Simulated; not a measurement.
# BiF3: the cost of one run

Method: DFT PBE, scalar-relativistic, plane waves, PAW.

## Step 1: The starting structure

Symmetry: P-43m, No. 215, cubic system. Conventional cell: a = 5.853 Å, b = 5.853 Å, c = 5.853 Å, α = 90.00°, β = 90.00°, γ = 90.00°. Bi (site symmetry 3m) is surrounded by 11 F at 2.40 to 2.85 Å. F (site symmetry -43m) is surrounded by 4 F at 2.53 Å and 4 Bi at 2.67 Å. Around F (site symmetry -43m) lie 4 Bi at 2.40 Å. Around F (site symmetry -42m) lie 4 Bi at 2.49 Å and 4 F at 2.53 Å. F (site symmetry -42m) is surrounded by 4 F at 2.53 Å and 4 Bi at 2.58 Å. Around F (site symmetry 3m) lie 8 F at 2.53 Å and 3 Bi at 2.85 Å.

Structure file:

```xyz
16
Lattice="5.8530 0.0000 0.0000 0.0000 5.8530 0.0000 0.0000 0.0000 5.8530" Properties=species:S:1:pos:R:3 pbc="T T T"
Bi    4.3137    4.3137    4.3137
Bi    4.3137    1.5393    1.5393
Bi    1.5393    1.5393    4.3137
Bi    1.5393    4.3137    1.5393
F     0.0000    0.0000    0.0000
F     2.9265    2.9265    2.9265
F     0.0000    2.9265    2.9265
F     2.9265    0.0000    2.9265
F     2.9265    2.9265    0.0000
F     2.9265    0.0000    0.0000
F     0.0000    2.9265    0.0000
F     0.0000    0.0000    2.9265
F     1.4632    1.4632    1.4632
F     1.4632    4.3897    4.3897
F     4.3897    4.3897    1.4632
F     4.3897    1.4632    4.3897
```

This is candidate A: structure reported for this formula (P-43m, No. 215).

(A quick probe on a coarse mesh, which set the mesh and smearing, is not shown.)

## Step 3: Rough relaxation on the coarse mesh (candidate A)

Input file input.yaml:

```yaml
crystal:
  lattice:
    - [5.853, 0.0, 0.0]
    - [0.0, 5.853, 0.0]
    - [0.0, 0.0, 5.853]
  atoms:
    - { symbol: Bi, position: [0.737, 0.737, 0.737] }
    - { symbol: Bi, position: [0.737, 0.263, 0.263] }
    - { symbol: Bi, position: [0.263, 0.263, 0.737] }
    - { symbol: Bi, position: [0.263, 0.737, 0.263] }
    - { symbol: F, position: [0.0, 0.0, 0.0] }
    - { symbol: F, position: [0.5, 0.5, 0.5] }
    - { symbol: F, position: [0.0, 0.5, 0.5] }
    - { symbol: F, position: [0.5, 0.0, 0.5] }
    - { symbol: F, position: [0.5, 0.5, 0.0] }
    - { symbol: F, position: [0.5, 0.0, 0.0] }
    - { symbol: F, position: [0.0, 0.5, 0.0] }
    - { symbol: F, position: [0.0, 0.0, 0.5] }
    - { symbol: F, position: [0.25, 0.25, 0.25] }
    - { symbol: F, position: [0.25, 0.75, 0.75] }
    - { symbol: F, position: [0.75, 0.75, 0.25] }
    - { symbol: F, position: [0.75, 0.25, 0.75] }
basis:
  ecutwfc: 420
kpoints:
  mp_grid: { grid: [4, 4, 4] }
hamiltonian:
  xc: pbe
scf:
  occupations: { method: gaussian, width: 0.1 }
  lower_state_search: "off"
output:
  forces: true
  stress: true
  eigenvalues: true
relax:
  adjacent_minimum: "off"
  f_tol: 0.04
  max_steps: 70
  cell: { stress_tol: 0.4 }
```

Started as:

```
$ dft run input.yaml --threads 1 --pin off --max-ram 2560MiB --backend cpu --events-out ev --progress --plain --runs-dir out
```

What time and memory should one allow on 1 thread of Intel Xeon Platinum 8488C (Sapphire Rapids), shared host?

About 67 s, with a peak of 0.51 GiB.
